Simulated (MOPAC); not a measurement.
# C2H4OSe (SMILES [SeH]C1CO1): PM6-ORG

Aim: the vertical ionisation energy of C2H4OSe at PM6-ORG, from 2 runs. 

Program for the calculation: MOPAC 23.2.5.

1 further run of the same task is left out (set aside as unsound or not needed).

**1. Starting point**

C2H4OSe has 8 atoms, charge 0, and is taken as a singlet. As SMILES, `[SeH]C1CO1`. The shape was relaxed beforehand at PM6-ORG. This is one conformer, not always the lowest.

Bond lengths: Se1–C2 1.949 Å, C2–C3 1.505 Å, C2–O4 1.440 Å, C3–O4 1.439 Å, Se1–H5 1.437 Å, C2–H6 1.111 Å, C3–H7 1.099 Å, C3–H8 1.097 Å. Some angles: Se1–C2–C3 124.8°, Se1–C2–O4 115.8°, C3–C2–O4 58.5°, C2–C3–O4 58.5°, C2–O4–C3 63.1°, Se1–C2–H6 114.8°, C3–C2–H6 115.9°, O4–C2–H6 114.4°, C2–Se1–H5 98.0°, C2–C3–H7 119.5°.

**2. Vibrational wavenumbers at PM6-ORG**

The input, run.mop:

```
PM6-ORG FORCE THERMO AUX(PRECISION=6) THREADS=1
frequencies of C2H4OSe

Se -0.335240 1 0.507595 1 1.891504 1
C -0.374222 1 0.028725 1 0.002464 1
C 0.843971 1 -0.138609 1 -0.865952 1
O 0.044480 1 1.057185 1 -0.913684 1
H 0.645296 1 1.554487 1 1.812286 1
H -1.278265 1 -0.531071 1 -0.317958 1
H 0.792507 1 -0.786048 1 -1.752974 1
H 1.877281 1 -0.039693 1 -0.510005 1
```

Command:

```sh
$ mopac run.mop
```

run.out:

```text
MOPAC v23.2.5
PM6-ORG CALCULATION RESULTS
[...]
           Empirical Formula: C2 H4 O Se  =     8 atoms
      MOLECULAR POINT GROUP   :   C1
[...]
 DIPOLE           X         Y         Z       TOTAL
 POINT-CHG.    -1.088     0.415     2.857     3.085
 HYBRID         1.223     0.979    -1.663     2.284
 SUM            0.135     1.393     1.194     1.840
          GRADIENT NORM =   0.04753
[...]
          ZERO POINT ENERGY      32.665 KCAL/MOL
[...]
 FREQUENCY           145.10         Se1 -- H 5         +18.8% ( 96.5%)      0.0%
[...]
 FREQUENCY           249.19         Se1 -- C 2         +21.0% (155.3%)     18.5%
[...]
 FREQUENCY          2240.39         Se1 -- H 5        +100.0% (100.0%)     99.9%
[...]
 FREQUENCY          2802.84         C 3 -- H 7         +50.4% ( 72.5%)     91.5%
[...]
 FREQUENCY          2873.73         C 2 -- H 6         +93.3% ( 97.9%)     99.9%
[...]
 FREQUENCY          2901.81         C 3 -- H 8         +48.7% ( 70.5%)     98.0%
[...]
   TEMP. (K)   PARTITION FUNCTION   H.O.F.    ENTHALPY  HEAT CAPACITY ENTROPY
                                   KCAL/MOL   CAL/MOLE    CAL/K/MOL  CAL/K/MOL
 298.00  VIB.     0.4465D+01                  1327.7015     9.8821     7.4286
         ROT.     0.8636D+05                   888.2803     2.9808    25.5679
         INT.     0.3855D+06                  2215.9818    12.8629    32.9964
         TRA.     0.1319D+28                  1480.4672     4.9680    40.3332
         TOT.                        0.275    3696.4490    17.8309    73.3296
 200.00  VIB.     0.2200D+01                   546.1284     6.1658     4.2975
         ROT.     0.4748D+05                   596.1613     2.9808    24.3792
[...]
           FORCE CONSTANT IN CARTESIAN COORDINATES (Millidynes/A)
    ATOM   CHEMICAL       X               Y               Z
   NUMBER   SYMBOL  FORCE CONSTANT  FORCE CONSTANT  FORCE CONSTANT
      1      Se        2.857267        1.879646        1.723115
      2       C        6.031369        7.695108        4.634912
      3       C        7.258046        9.431177        4.971470
      4       O        1.754187        2.490042        7.586142
      5       H        0.514808        1.482493        1.402606
      6       H        1.389289        3.340275        1.219717
      7       H        3.891614        0.636621        1.172536
      8       H        0.996196        4.135779        0.606689
[...]
 * JOB ENDED NORMALLY *
[...]
```

Wall time 0.08 s (1 thread of Intel Xeon 6975P-C (Granite Rapids), shared host).

**3. The doublet cation: the energy at PM6-ORG**

The input, run.mop:

```
PM6-ORG 1SCF CHARGE=1 DISP THREADS=1 AUX(PRECISION=6)
PM6-ORG energy

Se    -0.335240 1     0.507595 1     1.891504 1
C     -0.374222 1     0.028725 1     0.002464 1
C      0.843971 1    -0.138609 1    -0.865952 1
O      0.044480 1     1.057185 1    -0.913684 1
H      0.645296 1     1.554487 1     1.812286 1
H     -1.278265 1    -0.531071 1    -0.317958 1
H      0.792507 1    -0.786048 1    -1.752974 1
H      1.877281 1    -0.039693 1    -0.510005 1
```

Command:

```sh
$ mopac run.mop
```

run.out:

```text
MOPAC v23.2.5
PM6-ORG CALCULATION RESULTS
[...]
           Empirical Formula: C2 H4 O Se  =     8 atoms
      MOLECULAR POINT GROUP   :   C1
[...]
     SCF FIELD WAS ACHIEVED
[...]
                              SUM =        183.99293 KCAL/MOL = FINAL HEAT OF FORMATION
          TOTAL ENERGY            =       -745.64695 EV
          ELECTRONIC ENERGY       =      -2187.84203 EV
          CORE-CORE REPULSION     =       1442.19508 EV
          COSMO AREA              =        109.27 SQUARE ANGSTROMS
          COSMO VOLUME            =         96.13 CUBIC ANGSTROMS
          IONIZATION POTENTIAL    =         14.513474 EV
          ALPHA SOMO LUMO (EV)    =        -14.513 -5.313
          BETA  SOMO LUMO (EV)    =        -15.087 -7.759
          NO. OF ALPHA ELECTRONS  =         12
          NO. OF BETA  ELECTRONS  =         11
          MOLECULAR WEIGHT        =        123.0130         POINT GROUP:  C1
[...]
                             CARTESIAN COORDINATES
   1   Se       -0.335240000     0.507595000     1.891504000
   2    C       -0.374222000     0.028725000     0.002464000
   3    C        0.843971000    -0.138609000    -0.865952000
   4    O        0.044480000     1.057185000    -0.913684000
   5    H        0.645296000     1.554487000     1.812286000
   6    H       -1.278265000    -0.531071000    -0.317958000
   7    H        0.792507000    -0.786048000    -1.752974000
   8    H        1.877281000    -0.039693000    -0.510005000
           Empirical Formula: C2 H4 O Se  =     8 atoms
      MOLECULAR POINT GROUP   :   C1
[...]
              NET ATOMIC CHARGES AND DIPOLE CONTRIBUTIONS
  ATOM NO.   TYPE          CHARGE      No. of ELECS.   s-Pop       p-Pop
    1         Se           0.925757        5.0742     1.88802     3.18623
    2          C          -0.097185        4.0972     1.04095     3.05624
    3          C           0.179969        3.8200     1.01520     2.80483
    4          O          -0.382402        6.3824     1.95196     4.43045
    5          H           0.051877        0.9481     0.94812
    6          H           0.139976        0.8600     0.86002
    7          H           0.102657        0.8973     0.89734
    8          H           0.079350        0.9206     0.92065
 DIPOLE           X         Y         Z       TOTAL
 POINT-CHG.     0.445    -2.372     3.693     4.411
 HYBRID         0.857     1.442    -1.445     2.214
 SUM            1.302    -0.930     2.247     2.759
[...]
                    (S**2)  =    0.755887
[...]
 * JOB ENDED NORMALLY *
[...]
```

It took 0.04 s on 1 thread of Intel Xeon 6975P-C (Granite Rapids), shared host.

**4. What came out**

Level: PM6-ORG.

| quantity | value |
| --- | --- |
| run 2, PM6-ORG: heat of formation | 0.3 kcal/mol |
| run 2, PM6-ORG: lowest harmonic wavenumber | 145 cm⁻¹ |
| run 2, PM6-ORG: highest harmonic wavenumber | 2902 cm⁻¹ |
| run 2, PM6-ORG: zero-point energy | 136.7 kJ/mol |
| doublet cation: total energy | -27.40202 Eh |
| doublet cation: HOMO energy (over α and β) | -14.51 eV |
| doublet cation: LUMO energy (over α and β) | -7.76 eV |
| doublet cation: dispersion energy | -36.97 kJ/mol |
| doublet cation: heat of formation | 184.0 kcal/mol |
| doublet cation: ⟨S²⟩ | 0.756 |
| vertical ionisation energy (to the doublet cation) | 7.967 eV |

In words: The vertical ionisation energy comes to 7.97 eV (769 kJ/mol). All 18 modes (run 2, PM6-ORG) are real, so the shape is a minimum at this level.
